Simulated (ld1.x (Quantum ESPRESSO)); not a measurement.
# A TM potential for Mo, from input to tests, part 2 of 2

Task: generate the file, and judge it by its errors in other configurations, its logarithmic derivatives, its ghosts and its cutoff.

ld1.x (Quantum ESPRESSO) 7.5; PBEsol, scalar-relativistic. Earlier steps stand in the parts before.

## 3. Testing the new file in other configurations

Mo.test.in

```
 &input
   title='Mo', zed=42., rel=1, dft='PBESOL', iswitch=2,
   config='[Kr] 4d5 5s0.5 5p0'
 /
 &test
   file_pseudo='Mo.UPF', nconf=8,
   configts(1)='4d5 5s0.5 5p0',
   configts(2)='4d5 5s1 5p0',
   configts(3)='4d5 5s0 5p0',
   configts(4)='4d4 5s0 5p0',
   configts(5)='4d5.5 5s0.5 5p0',
   configts(6)='4d6 5s0 5p0',
   configts(7)='4d4 5s1 5p0',
   configts(8)='4d4 5s1 5p1'
 /
```

Started as:

```
ld1.x < Mo.test.in > Mo.test.out
```

Mo.test.out, the pseudopotential blocks, each with the warnings that came before it:

```text
     Warning: convergence not achieved
     ---------------------- Testing the pseudopotential ----------------------

     Mo
     scalar relativistic calculation

     atomic number is 42.00   valence charge is  6.00
     dft =PBESOL   lsd =0 sic =0 latt =0  beta=0.20 tr2=1.0E-14
     mesh =1229 r(mesh) = 100.71859 xmin = -7.00 dx = 0.01250

     n l     nl             e AE (Ry)        e PS (Ry)    De AE-PS (Ry)
     3 2     4D   1( 5.00)       -0.51128       -0.51128        0.00000
     1 0     5S   1( 0.50)       -0.50564       -0.50564        0.00000
     2 1     5P   1( 0.00)       -0.24332       -0.24332       -0.00000

     eps = 9.7E-11  iter =201

     Etot =   -8092.675935 Ry,   -4046.337967 Ha, -110106.465315 eV
     Etotps =   -15.154993 Ry,      -7.577497 Ha,    -206.194188 eV

     Ekin =      18.156016 Ry,       9.078008 Ha,     247.025180 eV
     Encl =     -27.215316 Ry,     -13.607658 Ha,    -370.283237 eV
     Ehrt =      13.393432 Ry,       6.696716 Ha,     182.226925 eV
     Ecxc =      -3.482255 Ry,      -1.741128 Ha,     -47.378498 eV
     Epseu=     -16.006870 Ry,      -8.003435 Ha,    -217.784559 eV

     ---------------------- End of pseudopotential test ----------------------

     Warning: convergence not achieved
     ---------------------- Testing the pseudopotential ----------------------

     Mo
     scalar relativistic calculation

     atomic number is 42.00   valence charge is  6.00
     dft =PBESOL   lsd =0 sic =0 latt =0  beta=0.20 tr2=1.0E-14
     mesh =1229 r(mesh) = 100.71859 xmin = -7.00 dx = 0.01250

     n l     nl             e AE (Ry)        e PS (Ry)    De AE-PS (Ry)
     3 2     4D   1( 5.00)       -0.27701       -0.27665       -0.00036
     1 0     5S   1( 1.00)       -0.30272       -0.30226       -0.00046
     2 1     5P   1( 0.00)       -0.07430       -0.07415       -0.00015

     eps = 1.0E-10  iter =201

     Etot =   -8092.877416 Ry,   -4046.438708 Ha, -110109.206599 eV
     Etotps =   -15.356422 Ry,      -7.678211 Ha,    -208.934764 eV
     dEtot_ae =      -0.201481 Ry
     dEtot_ps =      -0.201429 Ry,   Delta E=      -0.000052 Ry

     Ekin =      17.811329 Ry,       8.905665 Ha,     242.335480 eV
     Encl =     -28.663795 Ry,     -14.331898 Ha,    -389.990800 eV
     Ehrt =      14.764744 Ry,       7.382372 Ha,     200.884572 eV
     Ecxc =      -3.625868 Ry,      -1.812934 Ha,     -49.332442 eV
     Epseu=     -15.642832 Ry,      -7.821416 Ha,    -212.831573 eV

     ---------------------- End of pseudopotential test ----------------------

     ---------------------- Testing the pseudopotential ----------------------

     Mo
     scalar relativistic calculation

     atomic number is 42.00   valence charge is  6.00
     dft =PBESOL   lsd =0 sic =0 latt =0  beta=0.20 tr2=1.0E-14
     mesh =1229 r(mesh) = 100.71859 xmin = -7.00 dx = 0.01250

     n l     nl             e AE (Ry)        e PS (Ry)    De AE-PS (Ry)
     3 2     4D   1( 5.00)       -0.76543       -0.76500       -0.00043
     1 0     5S   1( 0.00)       -0.72019       -0.71924       -0.00095
     2 1     5P   1( 0.00)       -0.42719       -0.42659       -0.00060

     eps = 2.0E-15  iter =  7

     Etot =   -8092.369957 Ry,   -4046.184978 Ha, -110102.302271 eV
     Etotps =   -14.849083 Ry,      -7.424542 Ha,    -202.032068 eV
     dEtot_ae =       0.305978 Ry
     dEtot_ps =       0.305910 Ry,   Delta E=       0.000068 Ry

     Ekin =      18.511107 Ry,       9.255553 Ha,     251.856439 eV
     Encl =     -25.656860 Ry,     -12.828430 Ha,    -349.079370 eV
     Ehrt =      12.024059 Ry,       6.012030 Ha,     163.595659 eV
     Ecxc =      -3.334620 Ry,      -1.667310 Ha,     -45.369815 eV
     Epseu=     -16.392769 Ry,      -8.196384 Ha,    -223.034981 eV

     ---------------------- End of pseudopotential test ----------------------

     Warning: n=1, l=0 expected 0 nodes, found 1
     ---------------------- Testing the pseudopotential ----------------------

     Mo
     scalar relativistic calculation

     atomic number is 42.00   valence charge is  6.00
     dft =PBESOL   lsd =0 sic =0 latt =0  beta=0.20 tr2=1.0E-14
     mesh =1229 r(mesh) = 100.71859 xmin = -7.00 dx = 0.01250

     n l     nl             e AE (Ry)        e PS (Ry)    De AE-PS (Ry)
     3 2     4D   1( 4.00)       -1.52975       -1.54788        0.01813  !
     1 0     5S   1( 0.00)       -1.29448       -1.32197        0.02749  !
     2 1     5P   1( 0.00)       -0.92164       -0.92257        0.00092

     eps = 8.2E-15  iter =  8

     Etot =   -8091.234030 Ry,   -4045.617015 Ha, -110086.847205 eV
     Etotps =   -13.704919 Ry,      -6.852459 Ha,    -186.464918 eV
     dEtot_ae =       1.441904 Ry
     dEtot_ps =       1.450075 Ry,   Delta E=      -0.008170 Ry

     Ekin =      16.448751 Ry,       8.224375 Ha,     223.796658 eV
     Encl =     -21.233146 Ry,     -10.616573 Ha,    -288.891672 eV
     Ehrt =       8.317337 Ry,       4.158668 Ha,     113.163133 eV
     Ecxc =      -2.697121 Ry,      -1.348561 Ha,     -36.696203 eV
     Epseu=     -14.540739 Ry,      -7.270370 Ha,    -197.836833 eV

     ---------------------- End of pseudopotential test ----------------------

     Warning: convergence not achieved
     ---------------------- Testing the pseudopotential ----------------------

     Mo
     scalar relativistic calculation

     atomic number is 42.00   valence charge is  6.00
     dft =PBESOL   lsd =0 sic =0 latt =0  beta=0.20 tr2=1.0E-14
     mesh =1229 r(mesh) = 100.71859 xmin = -7.00 dx = 0.01250

     n l     nl             e AE (Ry)        e PS (Ry)    De AE-PS (Ry)
     3 2     4D   1( 5.50)       -0.21897       -0.21502       -0.00395
     1 0     5S   1( 0.50)       -0.27688       -0.27714        0.00026
     2 1     5P   1( 0.00)       -0.06160       -0.06268        0.00108

     eps = 4.5E-11  iter =201

     Etot =   -8092.856346 Ry,   -4046.428173 Ha, -110108.919931 eV
     Etotps =   -15.334162 Ry,      -7.667081 Ha,    -208.631908 eV
     dEtot_ae =      -0.180411 Ry
     dEtot_ps =      -0.179169 Ry,   Delta E=      -0.001242 Ry

     Ekin =      18.677866 Ry,       9.338933 Ha,     254.125306 eV
     Encl =     -28.985056 Ry,     -14.492528 Ha,    -394.361777 eV
     Ehrt =      15.132798 Ry,       7.566399 Ha,     205.892200 eV
     Ecxc =      -3.714068 Ry,      -1.857034 Ha,     -50.532475 eV
     Epseu=     -16.445701 Ry,      -8.222851 Ha,    -223.755162 eV

     ---------------------- End of pseudopotential test ----------------------

     ---------------------- Testing the pseudopotential ----------------------

     Mo
     scalar relativistic calculation

     atomic number is 42.00   valence charge is  6.00
     dft =PBESOL   lsd =0 sic =0 latt =0  beta=0.20 tr2=1.0E-14
     mesh =1229 r(mesh) = 100.71859 xmin = -7.00 dx = 0.01250

     n l     nl             e AE (Ry)        e PS (Ry)    De AE-PS (Ry)
     3 2     4D   1( 6.00)       -0.16973       -0.16509       -0.00463
     1 0     5S   1( 0.00)       -0.25437       -0.25620        0.00184
     2 1     5P   1( 0.00)       -0.05126       -0.05402        0.00276

     eps = 7.2E-15  iter = 12

     Etot =   -8092.820546 Ry,   -4046.410273 Ha, -110108.432848 eV
     Etotps =   -15.295556 Ry,      -7.647778 Ha,    -208.106640 eV
     dEtot_ae =      -0.144611 Ry
     dEtot_ps =      -0.140563 Ry,   Delta E=      -0.004048 Ry

     Ekin =      19.442919 Ry,       9.721459 Ha,     264.534383 eV
     Encl =     -29.247838 Ry,     -14.623919 Ha,    -397.937105 eV
     Ehrt =      15.447079 Ry,       7.723539 Ha,     210.168215 eV
     Ecxc =      -3.790117 Ry,      -1.895058 Ha,     -51.567168 eV
     Epseu=     -17.147599 Ry,      -8.573799 Ha,    -233.304964 eV

     ---------------------- End of pseudopotential test ----------------------

     Warning: convergence not achieved
     ---------------------- Testing the pseudopotential ----------------------

     Mo
     scalar relativistic calculation

     atomic number is 42.00   valence charge is  6.00
     dft =PBESOL   lsd =0 sic =0 latt =0  beta=0.20 tr2=1.0E-14
     mesh =1229 r(mesh) = 100.71859 xmin = -7.00 dx = 0.01250

     n l     nl             e AE (Ry)        e PS (Ry)    De AE-PS (Ry)
     3 2     4D   1( 4.00)       -0.93989       -0.96076        0.02088  !
     1 0     5S   1( 1.00)       -0.80928       -0.81128        0.00200
     2 1     5P   1( 0.00)       -0.49117       -0.49296        0.00179

     eps = 5.6E-11  iter =201

     Etot =   -8092.283270 Ry,   -4046.141635 Ha, -110101.122842 eV
     Etotps =   -14.753545 Ry,      -7.376773 Ha,    -200.732212 eV
     dEtot_ae =       0.392665 Ry
     dEtot_ps =       0.401448 Ry,   Delta E=      -0.008783 Ry

     Ekin =      16.094496 Ry,       8.047248 Ha,     218.976771 eV
     Encl =     -24.703725 Ry,     -12.351863 Ha,    -336.111304 eV
     Ehrt =      11.018645 Ry,       5.509323 Ha,     149.916306 eV
     Ecxc =      -3.060040 Ry,      -1.530020 Ha,     -41.633971 eV
     Epseu=     -14.102921 Ry,      -7.051460 Ha,    -191.880014 eV

     ---------------------- End of pseudopotential test ----------------------

     Warning: convergence not achieved
     ---------------------- Testing the pseudopotential ----------------------

     Mo
     scalar relativistic calculation

     atomic number is 42.00   valence charge is  6.00
     dft =PBESOL   lsd =0 sic =0 latt =0  beta=0.20 tr2=1.0E-14
     mesh =1229 r(mesh) = 100.71859 xmin = -7.00 dx = 0.01250

     n l     nl             e AE (Ry)        e PS (Ry)    De AE-PS (Ry)
     3 2     4D   1( 4.00)       -0.50889       -0.52654        0.01765  !
     1 0     5S   1( 1.00)       -0.42372       -0.42415        0.00043
     2 1     5P   1( 1.00)       -0.15409       -0.15355       -0.00054

     eps = 2.4E-11  iter =201

     Etot =   -8092.600940 Ry,   -4046.300470 Ha, -110105.444959 eV
     Etotps =   -15.071509 Ry,      -7.535755 Ha,    -205.058332 eV
     dEtot_ae =       0.074995 Ry
     dEtot_ps =       0.083484 Ry,   Delta E=      -0.008489 Ry

     Ekin =      16.039643 Ry,       8.019821 Ha,     218.230458 eV
     Encl =     -27.354996 Ry,     -13.677498 Ha,    -372.183680 eV
     Ehrt =      13.388854 Ry,       6.694427 Ha,     182.164645 eV
     Ecxc =      -3.317152 Ry,      -1.658576 Ha,     -45.132150 eV
     Epseu=     -13.827859 Ry,      -6.913930 Ha,    -188.137607 eV

     ---------------------- End of pseudopotential test ----------------------
```

Excitation and ionisation energies from 4d5 5s0.5 5p0, with the error of the potential. A star marks tests that logged a warning.

```csv
valence configuration,charge,ΔE all-electron (eV),error AE − PS (meV)
4d5 5s1 5p0 *,0,-2.741,-0.7
4d5 5s0 5p0,+1,4.163,+0.9
4d4 5s0 5p0 *,+2,19.618,-111
4d5.5 5s0.5 5p0 *,0,-2.455,-17
4d6 5s0 5p0,0,-1.968,-55
4d4 5s1 5p0 *,+1,5.342,-119
4d4 5s1 5p1 *,0,1.020,-115
```

## 4. Logarithmic derivatives

Taken from the files of the generation run. The phase is arctan(r·u′/u) with u = r·R, unwrapped, with energies in Ry. A pole is an energy at which the radial function vanishes at the test radius. The pseudo phase is shifted by a multiple of π to meet the all-electron one at the reference energy. Levels narrower than the energy grid can be missing from the poles. The last column is the largest difference on the grid between −1 and +1 Ry.

```tsv
channel	radius (bohr)	reference (Ry)	poles AE	poles PS	window around the reference with phases within 0.05 rad (Ry)	largest difference near zero (rad)
s	3.34	-0.51	0.58	-1.68, 0.70	-1.4 to 1.5	0.027
p	3.34	-0.24	1.41	1.12, 3.97	-3.0 to 1.1	0.039
d	3.34	-0.51	-0.34, 3.06	-0.33, 4.44	below 0.2	0.296
```

Phases (rad) along the scan:

| E (Ry) | d AE | d PS | s AE | s PS |
| --- | --- | --- | --- | --- |
| -3.00 | 1.391 | 1.392 | 1.366 | 4.503 |
| -2.52 | 1.372 | 1.374 | 1.338 | 4.469 |
| -2.04 | 1.346 | 1.349 | 1.293 | 4.403 |
| -1.56 | 1.303 | 1.308 | 1.210 | 1.301 |
| -1.08 | 1.204 | 1.214 | 0.992 | 1.022 |
| -0.60 | -0.134 | -0.115 | -0.153 | -0.149 |
| -0.12 | -1.731 | -1.712 | -1.292 | -1.281 |
| 0.36 | -1.939 | -1.873 | -1.518 | -1.500 |
| 0.84 | -2.383 | -2.086 | -1.619 | -1.592 |
| 1.32 | -3.833 | -2.702 | -1.697 | -1.655 |
| 1.80 | -4.424 | -3.920 | -1.790 | -1.714 |
| 2.28 | -4.592 | -4.372 | -1.964 | -1.789 |
| 2.76 | -4.676 | -4.530 | -2.591 | -1.921 |
| 3.24 | -4.733 | -4.610 | -4.038 | -2.284 |
| 3.72 | -4.784 | -4.660 | -4.432 | -3.580 |
| 4.20 | -4.844 | -4.697 | -4.560 | -4.306 |
| 4.68 | -4.939 | -4.727 | -4.625 | -4.502 |

## 5. Plane-wave convergence, by spherical Bessel functions

This step uses the generator's waves and projectors in a separate script. Basis: spherical Bessel functions vanishing at 20 bohr, q² up to the cutoff; potential fixed at the reference.

All-electron valence levels (Ry): 5s -0.5056, 4d -0.5113, 5p -0.2433. The lowest levels of each channel (Ry) by cutoff; the last column sums, over occupied levels, occupation times the distance from the level at 400 Ry. A positive value at high cutoff is not a bound level.

```
cutoff (Ry)     s #1     s #2     d #1     p #1    f #1  Σ f·Δε (mRy)
          8  -1.6418  -0.5036  -0.0815  -0.2403  0.0296        2150.0
         12  -1.6663  -0.5053  -0.1795  -0.2425  0.0296        1659.3
         15  -1.6764  -0.5055  -0.2735  -0.2431  0.0296        1189.1
         21  -1.6931  -0.5056  -0.4464  -0.2432  0.0296         324.6
         30  -1.6944  -0.5056  -0.5019  -0.2433  0.0296          46.9
         35  -1.6950  -0.5056  -0.5094  -0.2433  0.0296           9.5
         40  -1.6951  -0.5057  -0.5110  -0.2433  0.0296           1.2
         45  -1.6953  -0.5057  -0.5112  -0.2433  0.0296           0.4
         55  -1.6956  -0.5057  -0.5112  -0.2433  0.0296           0.3
        400  -1.6957  -0.5057  -0.5113  -0.2433  0.0296           0.0
```

The sum stays within 10 mRy from 35 Ry and within 1 mRy from 45 Ry. The sum leaves out empty levels, which can need more. Ghost test: ghost state, bound below the all-electron valence or empty levels of the same l: s at -23.1 eV.

## 6. Results

What follows sums up all 2 parts.

```
                                                quantity                                                      value
               cutoffs for 10 and 1 mRy, occupied levels                                            35 Ry and 45 Ry
                                            bound ghosts                                             s at -23.07 eV
                            largest test error (AE − PS)  -119 meV, for 4d4 5s1 5p0 (one of 6 tests with a warning)
largest phase difference near zero energy, channels read                                                  0.296 rad
```

In words: A bound ghost (s) makes it unfit for use: electrons can fall into a state that the atom doesn't have. By total energies transferability is poor: the largest error is 119 meV on 5.3 eV, for 4d4 5s1 5p0. By its cutoff, 35 Ry for the looser tolerance, it is soft on the atom at that tolerance. The slowest occupied level is 4d: taken alone it needs 40 Ry to come within 1 mRy, against 12 Ry for 5s. Near zero energy the largest phase difference among the channels read is 0.30 rad, in the d channel. The pseudo curves have a pole with no partner nearby in the atom's: s at -1.68 Ry. These are tests on the free atom; a crystal test is still owed.

Timing: the run behind this took 3.3 s on one thread of Arm Neoverse V1. The machine was shared with other jobs.
